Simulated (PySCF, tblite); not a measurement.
# C₅H₁₂GeO₂Si: geometry, infrared bands and NMR shifts

Aim: predict the infrared bands and NMR shifts of C₅H₁₂GeO₂Si (`CC(C)=[C]([GeH3])[SiH2]OC=O`).

The runs use tblite 0.8.0 and PySCF 2.14.0, with density-fitted response routines of our own; the level of theory stands in each step. All values are computed, except where a source is named. Atoms are numbered from 0 throughout.

**1. The starting structure**

21 atoms, charge 0, multiplicity 1; geometry from: force field or distance geometry start.

Bonds of the start (Å): C0–C1 1.50, C1–C2 1.51, C1–C3 1.36, C3–Ge4 1.96, C3–Si5 1.85, Si5–O6 1.75, O6–C7 1.40, C7–O8 1.26, C0–H9 1.12, C0–H10 1.12, C0–H11 1.10, C2–H12 1.10, C2–H13 1.11, C2–H14 1.12, Ge4–H15 1.55, Ge4–H16 1.55, Ge4–H17 1.56, Si5–H18 1.48, Si5–H19 1.47, C7–H20 1.08.

**2. Optimising the geometry with GFN2-xTB**

The job: settings as JSON, then the geometry in Å.

```
{"job": {"kind": "relax", "xc": "GFN2-xTB", "basis": "xTB"}, "charge": 0, "multiplicity": 1}
C     -1.284800     0.871200    -1.495200
C     -1.123700    -0.047300    -0.320000
C     -2.098500    -1.186100    -0.134400
C     -0.104900     0.131500     0.570200
Ge     0.140000    -1.047900     2.110300
Si     1.148500     1.489500     0.422500
O      2.079500     1.282300    -1.044200
C      2.860400     0.151400    -1.293200
O      2.939100    -0.800300    -0.464600
H     -1.443700     1.915700    -1.138200
H     -2.179000     0.597700    -2.110000
H     -0.402900     0.821100    -2.148100
H     -1.582000    -2.155900    -0.156400
H     -2.634200    -1.077800     0.829000
H     -2.875500    -1.182700    -0.939900
H     -1.119800    -0.987900     3.018200
H      1.378600    -0.603800     2.931400
H      0.358100    -2.503500     1.606500
H      2.068200     1.471900     1.581700
H      0.473600     2.792100     0.399600
H      3.394100     0.085800    -2.225500
```

Run with:

```
$ OMP_NUM_THREADS=1 python probes_run.py task.json out
```

This one command runs all jobs of the session in turn.

Standard output:

```text
step      E/eV     max force
  0    -778.21731    5.080
  1    -778.48231    5.241
  2    -778.66004    1.123
  3    -778.71140    0.767
  4    -778.78935    0.722
  5    -778.81984    0.535
  6    -778.85645    0.395
  7    -778.86853    0.366
  8    -778.88677    0.348
  9    -778.90031    0.375
 10    -778.91094    0.252
 11    -778.91766    0.190
 12    -778.92350    0.213
 13    -778.92753    0.156
 14    -778.93001    0.113
 15    -778.93147    0.093
 16    -778.93283    0.098
 17    -778.93456    0.124
 18    -778.93646    0.116
 19    -778.93801    0.084
 20    -778.93900    0.071
 21    -778.93974    0.074
 22    -778.94048    0.070
 23    -778.94124    0.062
 24    -778.94200    0.064
 25    -778.94272    0.069
 26    -778.94348    0.086
 27    -778.94441    0.096
 28    -778.94566    0.098
 29    -778.94731    0.128
 30    -778.94925    0.141
 31    -778.95125    0.111
 32    -778.95321    0.108
 33    -778.95514    0.115
 34    -778.95711    0.110
 35    -778.95921    0.103
 36    -778.96140    0.105
 37    -778.96365    0.113
 38    -778.96592    0.115
 39    -778.96836    0.145
 40    -778.97136    0.153
 41    -778.97521    0.146
 42    -778.97943    0.216
 43    -778.98069    0.342
 44    -778.98607    0.164
 45    -778.98886    0.239
 46    -778.99390    0.211
 47    -778.99888    0.263
 48    -779.00532    0.288
 49    -779.00953    0.184
 50    -779.01205    0.365
 51    -779.01394    0.140
 52    -779.01600    0.134
 53    -779.02021    0.107
 54    -779.02225    0.131
 55    -779.02473    0.110
 56    -779.02636    0.078
 57    -779.02799    0.088
 58    -779.02932    0.070
 59    -779.03035    0.080
 60    -779.03143    0.080
 61    -779.03269    0.065
 62    -779.03390    0.055
 63    -779.03487    0.061
 64    -779.03562    0.064
 65    -779.03633    0.066
 66    -779.03709    0.063
 67    -779.03794    0.070
 68    -779.03902    0.079
 69    -779.04050    0.090
 70    -779.04246    0.096
 71    -779.04467    0.103
 72    -779.04679    0.104
 73    -779.04866    0.087
 74    -779.05042    0.108
 75    -779.05225    0.111
 76    -779.05424    0.110
 77    -779.05630    0.106
 78    -779.05828    0.088
 79    -779.06010    0.099
 80    -779.06162    0.087
 81    -779.06282    0.075
 82    -779.06382    0.061
 83    -779.06470    0.067
 84    -779.06551    0.092
 85    -779.06630    0.071
 86    -779.06715    0.064
 87    -779.06779    0.057
 88    -779.06838    0.049
 89    -779.06901    0.054
 90    -779.06974    0.059
 91    -779.07070    0.077
 92    -779.07197    0.084
 93    -779.07343    0.102
 94    -779.07475    0.080
 95    -779.07573    0.079
 96    -779.07656    0.067
 97    -779.07742    0.079
 98    -779.07851    0.092
 99    -779.07968    0.065
100    -779.08069    0.081
101    -779.08144    0.071
102    -779.08226    0.080
103    -779.08288    0.057
104    -779.08333    0.049
105    -779.08366    0.066
106    -779.08400    0.050
107    -779.08437    0.040
108    -779.08476    0.044
109    -779.08507    0.040
110    -779.08541    0.047
111    -779.08568    0.034
112    -779.08587    0.030
113    -779.08606    0.035
114    -779.08635    0.048
115    -779.08685    0.067
116    -779.08749    0.062
117    -779.08808    0.056
118    -779.08858    0.052
119    -779.08908    0.065
120    -779.08967    0.075
121    -779.09036    0.062
122    -779.09102    0.056
123    -779.09155    0.065
124    -779.09172    0.144
125    -779.09262    0.103
126    -779.09326    0.052
127    -779.09461    0.051
128    -779.09518    0.112
129    -779.09601    0.077
130    -779.09698    0.071
131    -779.09769    0.060
132    -779.09831    0.113
133    -779.09936    0.057
134    -779.10005    0.051
135    -779.10073    0.094
136    -779.10111    0.051
137    -779.10160    0.058
138    -779.10237    0.060
139    -779.10290    0.072
140    -779.10392    0.086
141    -779.10461    0.130
142    -779.10424    0.265
143    -779.10660    0.076
144    -779.10735    0.057
145    -779.10798    0.216
146    -779.10969    0.051
147    -779.11031    0.075
148    -779.11041    0.215
149    -779.11187    0.052
150    -779.11225    0.050
151    -779.11282    0.056
152    -779.11304    0.040
153    -779.11336    0.041
154    -779.11371    0.053
155    -779.11410    0.043
156    -779.11441    0.042
157    -779.11481    0.044
158    -779.11514    0.037
159    -779.11541    0.035
160    -779.11562    0.026
161    -779.11581    0.033
162    -779.11602    0.033
163    -779.11629    0.037
164    -779.11665    0.038
165    -779.11712    0.052
166    -779.11767    0.047
167    -779.11825    0.055
168    -779.11875    0.056
169    -779.11924    0.049
170    -779.11986    0.053
171    -779.12064    0.060
172    -779.12134    0.048
173    -779.12175    0.039
174    -779.12197    0.028
175    -779.12212    0.021
176    -779.12224    0.022
177    -779.12234    0.020
178    -779.12242    0.022
179    -779.12248    0.022
180    -779.12255    0.021
181    -779.12263    0.030
182    -779.12272    0.025
183    -779.12281    0.022
184    -779.12289    0.024
185    -779.12296    0.022
186    -779.12301    0.028
187    -779.12308    0.032
188    -779.12317    0.024
189    -779.12327    0.025
190    -779.12335    0.018
191    -779.12342    0.018
192    -779.12349    0.021
193    -779.12357    0.017
194    -779.12365    0.031
195    -779.12371    0.023
196    -779.12377    0.023
197    -779.12382    0.021
198    -779.12386    0.018
199    -779.12390    0.014
200    -779.12395    0.018
201    -779.12400    0.020
202    -779.12405    0.017
203    -779.12410    0.013
204    -779.12414    0.016
205    -779.12420    0.019
206    -779.12425    0.016
207    -779.12430    0.014
208    -779.12433    0.033
209    -779.12437    0.016
210    -779.12441    0.017
211    -779.12444    0.013
212    -779.12446    0.010
```

Relaxation path: (not every step is listed)

| step | energy from step 0 (eV) | largest force (eV/Å) |
| --- | --- | --- |
| 0 | 0.0000 | 5.0798 |
| 1 | -0.2650 | 5.2406 |
| 2 | -0.4427 | 1.1233 |
| 3 | -0.4941 | 0.7670 |
| 4 | -0.5720 | 0.7220 |
| 5 | -0.6025 | 0.5350 |
| 6 | -0.6391 | 0.3946 |
| 7 | -0.6512 | 0.3665 |
| 8 | -0.6695 | 0.3484 |
| 27 | -0.7271 | 0.0956 |
| 46 | -0.7766 | 0.2110 |
| 65 | -0.8190 | 0.0657 |
| 84 | -0.8482 | 0.0918 |
| 103 | -0.8656 | 0.0566 |
| 122 | -0.8737 | 0.0563 |
| 141 | -0.8873 | 0.1296 |
| 160 | -0.8983 | 0.0262 |
| 179 | -0.9052 | 0.0220 |
| 198 | -0.9066 | 0.0177 |
| 207 | -0.9070 | 0.0139 |
| 208 | -0.9070 | 0.0330 |
| 209 | -0.9071 | 0.0158 |
| 210 | -0.9071 | 0.0166 |
| 211 | -0.9071 | 0.0134 |
| 212 | -0.9072 | 0.0100 |

Close pairs (by a distance rule), those that changed most:

| bond | before (Å) | after (Å) | change (Å) |
| --- | --- | --- | --- |
| O6–C7 | 1.397 | 1.296 | -0.101 |
| C7–O8 | 1.264 | 1.198 | -0.066 |
| Ge4–H17 | 1.556 | 1.491 | -0.065 |
| Si5–O6 | 1.750 | 1.688 | -0.061 |
| Ge4–H16 | 1.551 | 1.493 | -0.058 |
| Ge4–H15 | 1.554 | 1.519 | -0.035 |
| C7–H20 | 1.076 | 1.109 | +0.032 |
| C0–H10 | 1.119 | 1.087 | -0.032 |

The next job starts from the end point, and lists it.

**3. Infrared spectrum with GFN2-xTB**

The job: settings as JSON, then the geometry in Å.

```
{"job": {"kind": "ir", "xc": "GFN2-xTB", "basis": "xTB"}, "charge": 0, "multiplicity": 1}
C     -1.666859     1.011540    -1.413004
C     -1.227589     0.026998    -0.358611
C     -2.154890    -1.135888    -0.195008
C     -0.112772     0.180749     0.362768
Ge     0.429022    -1.111868     1.757536
Si     1.110805     1.586520     0.151387
O      2.540932     1.020366    -0.544597
C      3.060427    -0.164601    -0.470005
O      2.629735    -1.111347     0.124511
H     -1.787753     2.004279    -0.984207
H     -2.613123     0.706474    -1.852866
H     -0.927510     1.081179    -2.208469
H     -2.247137    -1.672459    -1.139436
H     -1.800464    -1.825016     0.567941
H     -3.148250    -0.781414     0.081884
H     -0.710405    -1.216399     2.756110
H      1.593941    -0.621264     2.552072
H      0.664153    -2.499485     1.265982
H      1.528417     2.142147     1.438965
H      0.830159     2.619959    -0.838399
H      4.000242    -0.223527    -1.055026
```

Standard output:

```text
mode    cm-1     km/mol
  1     -55.2      0.30
  2      37.1      0.82
  3      47.8      0.90
  4     100.5      0.86
  5     133.9      7.40
  6     144.2      4.08
  7     159.2      2.84
  8     179.8      1.19
  9     205.0      7.09
 10     213.5      8.12
 11     289.4      4.88
 12     311.4      2.95
 13     326.1      9.25
 14     397.3     12.34
 15     445.3      7.66
 16     456.0      3.54
 17     500.2     13.65
 18     554.1    118.02
 19     561.6     99.15
 20     616.8     55.55
 21     627.1     76.30
 22     707.7     36.32
 23     746.1    348.75
 24     777.7    384.08
 25     793.9    269.50
 26     850.1    225.24
 27     857.2     44.09
 28     904.7    131.20
 29     927.1     25.27
 30     945.2      8.20
 31     954.2      0.28
 32     988.5      4.42
 33    1059.2      9.99
 34    1089.1      0.31
 35    1229.2     47.17
 36    1233.2    336.11
 37    1375.3     15.85
 38    1389.4     15.76
 39    1399.9      6.75
 40    1457.9      5.27
 41    1468.8     11.75
 42    1484.2      5.71
 43    1487.8      1.11
 44    1654.4    153.89
 45    1758.7    443.57
 46    1872.9    368.56
 47    2023.3    326.23
 48    2079.8    412.00
 49    2253.6    322.49
 50    2305.8    245.38
 51    2768.6    144.02
 52    2990.9     18.40
 53    3005.0     23.40
 54    3017.1     24.52
 55    3026.8     20.94
 56    3030.6     18.98
 57    3042.7     31.80
```

Which atoms move in the most intense modes:

| cm⁻¹ | km/mol | atoms |
| --- | --- | --- |
| 746 | 348.8 | H19 28 %, H18 14 %, O6 13 %, C7 12 % |
| 778 | 384.1 | H19 40 %, H18 37 % |
| 1233 | 336.1 | O6 42 %, C7 33 % |
| 1759 | 443.6 | C7 60 %, O8 38 % |
| 1873 | 368.6 | H15 93 % |
| 2023 | 326.2 | H16 59 %, H17 34 % |
| 2080 | 412.0 | H17 62 %, H16 36 % |
| 2254 | 322.5 | H18 94 % |

**4. Nuclear shieldings: PBE0/pcSseg-1**

Same as in step 3 but for these lines:

```diff
@@ -1,2 +1,2 @@
-{"job": {"kind": "ir", "xc": "GFN2-xTB", "basis": "xTB"}, "charge": 0, "multiplicity": 1}
+{"job": {"kind": "nmr", "xc": "PBE0", "basis": "pcSseg-1"}, "charge": 0, "multiplicity": 1}
 C     -1.666859     1.011540    -1.413004
```

Level: GIAO PBE0/pcSseg-1 NMR shielding, non-relativistic, gas phase.

Standard output:

```text
coarse grid: 79752 points
cycle   1  E = -2713.4487025029  dE =  5.537e-01  |g| = 1.264e+00  |ddm| = 4.277e+00
cycle   2  E = -2713.1400316678  dE =  3.087e-01  |g| = 1.770e+00  |ddm| = 1.815e+00
cycle   3  E = -2713.6310651092  dE = -4.910e-01  |g| = 4.025e-01  |ddm| = 1.303e+00
cycle   4  E = -2713.6577386105  dE = -2.667e-02  |g| = 1.132e-01  |ddm| = 2.864e-01
cycle   5  E = -2713.6596520463  dE = -1.913e-03  |g| = 3.718e-02  |ddm| = 8.189e-02
cycle   6  E = -2713.6598688919  dE = -2.168e-04  |g| = 6.326e-03  |ddm| = 2.565e-02
cycle   7  E = -2713.6598746437  dE = -5.752e-06  |g| = 2.040e-03  |ddm| = 6.948e-03
final grid: 167888 points
cycle   8  E = -2713.6599382680  dE =  1.087e-06  |g| = 3.109e-03  |ddm| = 6.097e-03
cycle   9  E = -2713.6599338870  dE =  4.381e-06  |g| = 5.379e-03  |ddm| = 7.393e-03
cycle  10  E = -2713.6599404569  dE = -6.570e-06  |g| = 5.969e-04  |ddm| = 4.602e-03
cycle  11  E = -2713.6599405344  dE = -7.756e-08  |g| = 8.946e-05  |ddm| = 5.695e-04
cycle  12  E = -2713.6599405360  dE = -1.568e-09  |g| = 2.317e-05  |ddm| = 9.126e-05
cycle  13  E = -2713.6599405361  dE = -1.201e-10  |g| = 7.654e-06  |ddm| = 2.618e-05
converged SCF energy = -2713.6599405361

GIAO shielding tensors (ppm)
atom      isotropic    diamagn.    paramagn.     s11        s22        s33       span
  0 C      160.059     250.100     -90.041    145.313    149.103    185.761     40.448
  1 C       14.869     259.840    -244.971   -107.978     -3.021    155.606    263.584
  2 C      152.733     250.443     -97.710    132.893    145.721    179.586     46.693
  3 C       61.068     270.109    -209.041    -29.500     48.622    164.082    193.582
  4 Ge    1577.958    2755.875   -1177.917   1518.320   1560.938   1654.616    136.295
  5 Si     375.840     883.270    -507.430    352.296    379.420    395.805     43.509
  6 O      131.482     401.853    -270.371      0.630    175.227    218.589    217.959
  7 C       21.790     245.599    -223.808    -76.332     60.442     81.261    157.593
  8 O     -124.279     406.342    -530.621   -405.938   -200.871    233.972    639.910
  9 H       29.478      31.232      -1.754     25.165     28.900     34.369      9.204
 10 H       29.972      30.607      -0.636     25.480     29.811     34.624      9.144
 11 H       29.325      32.047      -2.723     24.868     29.167     33.939      9.071
 12 H       29.550      30.793      -1.243     26.398     27.798     34.454      8.055
 13 H       29.462      32.758      -3.296     23.494     31.246     33.646     10.151
 14 H       29.549      29.705      -0.157     26.208     27.779     34.659      8.452
 15 H       27.643      30.274      -2.630     20.764     23.311     38.855     18.091
 16 H       27.627      30.356      -2.729     21.135     23.736     38.010     16.876
 17 H       27.331      30.568      -3.237     21.548     21.986     38.459     16.911
 18 H       26.396      30.727      -4.332     23.687     24.588     30.912      7.225
 19 H       26.244      31.392      -5.148     22.374     25.685     30.673      8.299
 20 H       23.675      24.732      -1.056     18.761     23.217     29.048     10.287
```

It took 83 s on 1 thread of Arm Neoverse V2, shared host; peak memory 1.1 GiB.

The references, computed at this level on geometries of the same kind, shield at (ppm): 1H TMS 31.72, 13C TMS 186.9, 29Si TMS 349.2, 17O H2O 336.1, 73Ge GeMe4 1331. Their shielding less the atom's gives the shift. The references are single molecules in the gas phase, so shifts against H2O, NH3, PH3, H3PO4 or CFCl3 are not on the usual liquid scales and can be off by tens of ppm. Atoms listed in one row are averaged.

| atoms | environment | σ (ppm) | δ (ppm) |
| --- | --- | --- | --- |
| C1 | fully substituted alkene carbon | 14.9 | 172.1 |
| C7 | carbonyl carbon | 21.8 | 165.1 |
| C3 | fully substituted alkene carbon | 61.1 | 125.9 |
| C2 | allylic methyl carbon | 152.7 | 34.2 |
| C0 | allylic methyl carbon | 160.1 | 26.9 |
| H20 | hydrogen on a carbonyl carbon | 23.68 | 8.04 |
| H18, H19 | hydrogen on a silicon bonded to C, O | 26.32 | 5.40 |
| H15, H16, H17 | hydrogen on a germanium bonded to C | 27.53 | 4.18 |
| H12, H13, H14 | hydrogen on an allylic methyl carbon | 29.52 | 2.20 |
| H9, H10, H11 | hydrogen on an allylic methyl carbon | 29.59 | 2.13 |
| Ge4 | germanium bonded to C, 3 H | 1578 | -247 |
| Si5 | silicon bonded to C, O, 2 H | 375.8 | -26.7 |
| O8 | carbonyl oxygen | -124.3 | 460.4 |
| O6 | oxygen bonded to C, Si | 131.5 | 204.6 |

The run also stored atomic charges by several schemes (e):

| atoms | Mulliken | IAO | Hirshfeld | ESP fit |
| --- | --- | --- | --- | --- |
| C0 | -0.21 | -0.44 | -0.12 | -0.63 |
| C1 | -0.30 | 0.09 | 0.04 | 0.55 |
| C2 | -0.17 | -0.42 | -0.11 | -0.59 |
| C3 | -0.72 | -0.56 | -0.20 | -0.51 |
| Ge4 | 0.33 | 0.47 | 0.26 | 0.17 |
| Si5 | 0.89 | 0.95 | 0.39 | 0.65 |
| O6 | -0.56 | -0.56 | -0.18 | -0.51 |
| C7 | 0.47 | 0.42 | 0.19 | 0.73 |
| O8 | -0.42 | -0.45 | -0.21 | -0.54 |

Mayer bond orders: C0–C1 1.06, C1–C2 1.10, C1–C3 1.83, C3–Ge4 0.81, C3–Si5 0.93, Si5–O6 0.77, O6–C7 1.16, C7–O8 1.91.

Orbitals, density, ELF and potential are computed afterwards from the orbital file.

Frontier orbitals at PBE0/pcSseg-1, with the share of their density that lies nearest to each atom:

| orbital | energy (eV) | lies on |
| --- | --- | --- |
| HOMO | -7.39 | C3 40 %; C1 27 % |
| LUMO | -0.85 | C1 30 %; C3 19 %; Si5 11 % |

ELF in a plane through or near 6 of the atoms.

Ten even steps from '0' (0.00) to '9' (1.00):
```
0000000000000000000000000000
0000000000000000000000000000
0000000000011000000000000000
0000000000278610000000000000
0000000001599830001000000000
0000000001588840299500000000
0000000000232220799611000000
0000001342012320497678610000
0000013566114742372499820000
0000013431015677488466300000
0000013431015687135000000000
0000003777424534796563000000
0000004846721102622999800000
0000015887311007974999700000
0000002551014107973355100000
0000000000036101420000000000
0000000000033000000000000000
0000000000000000000000000000
0000000000000000000000000000
0000000000000000000000000000
```
The map spans 12.6 Å across and 10.7 Å up, centred on the molecule. Atoms in the plane (x, y in Å): C0 (1.8, -1.6), C1 (1.3, -0.2), C2 (2.2, 0.9), O6 (-2.5, -1.3), H10 (2.9, -1.5), H13 (1.8, 1.9).

On the surface of density 0.002 e/bohr³ the electrostatic potential runs from -1.46 V near O8 to 1.08 V near H19.

**5. Summary of results**

```
                                                              quantity                                value
                             strongest single infrared mode (GFN2-xTB)                1759 cm⁻¹, 444 km/mol
                                          zero-point energy (GFN2-xTB)                        93.3 kcal/mol
                                13C shifts against TMS (PBE0/pcSseg-1)  172.1, 165.1, 125.9, 34.2, 26.9 ppm
1H shifts against TMS (PBE0/pcSseg-1, means over atoms taken as alike)     8.04, 5.40, 4.18, 2.20, 2.13 ppm
                             73Ge shifts against GeMe4 (PBE0/pcSseg-1)                             -247 ppm
                               29Si shifts against TMS (PBE0/pcSseg-1)                            -26.7 ppm
                                17O shifts against H2O (PBE0/pcSseg-1)                     460.4, 204.6 ppm
                                 surface potential, least and greatest                   -1.46 V and 1.08 V
```

Over 212 steps the energy fell by 0.907 eV; of the close pairs, O6–C7 changed most, 1.397 to 1.296 Å. The lowest mode is imaginary (55i cm⁻¹), so the xTB geometry is not a minimum. The strongest single mode, at 1759 cm⁻¹, moves mainly C7 and O8. GFN2-xTB is a fitted tight-binding method: band positions and strengths are rough. Its intensities can rank the bands wrongly. At PBE0/pcSseg-1: The largest span, 640 ppm, is at O8, where the paramagnetic term is -531 ppm. By nearest atom (PBE0/pcSseg-1), the HOMO sits on C3 40 %; C1 27 % and the LUMO on C1 30 %; C3 19 %. Spin-orbit coupling is left out, which matters for shieldings and couplings at and beside the heavy atoms.
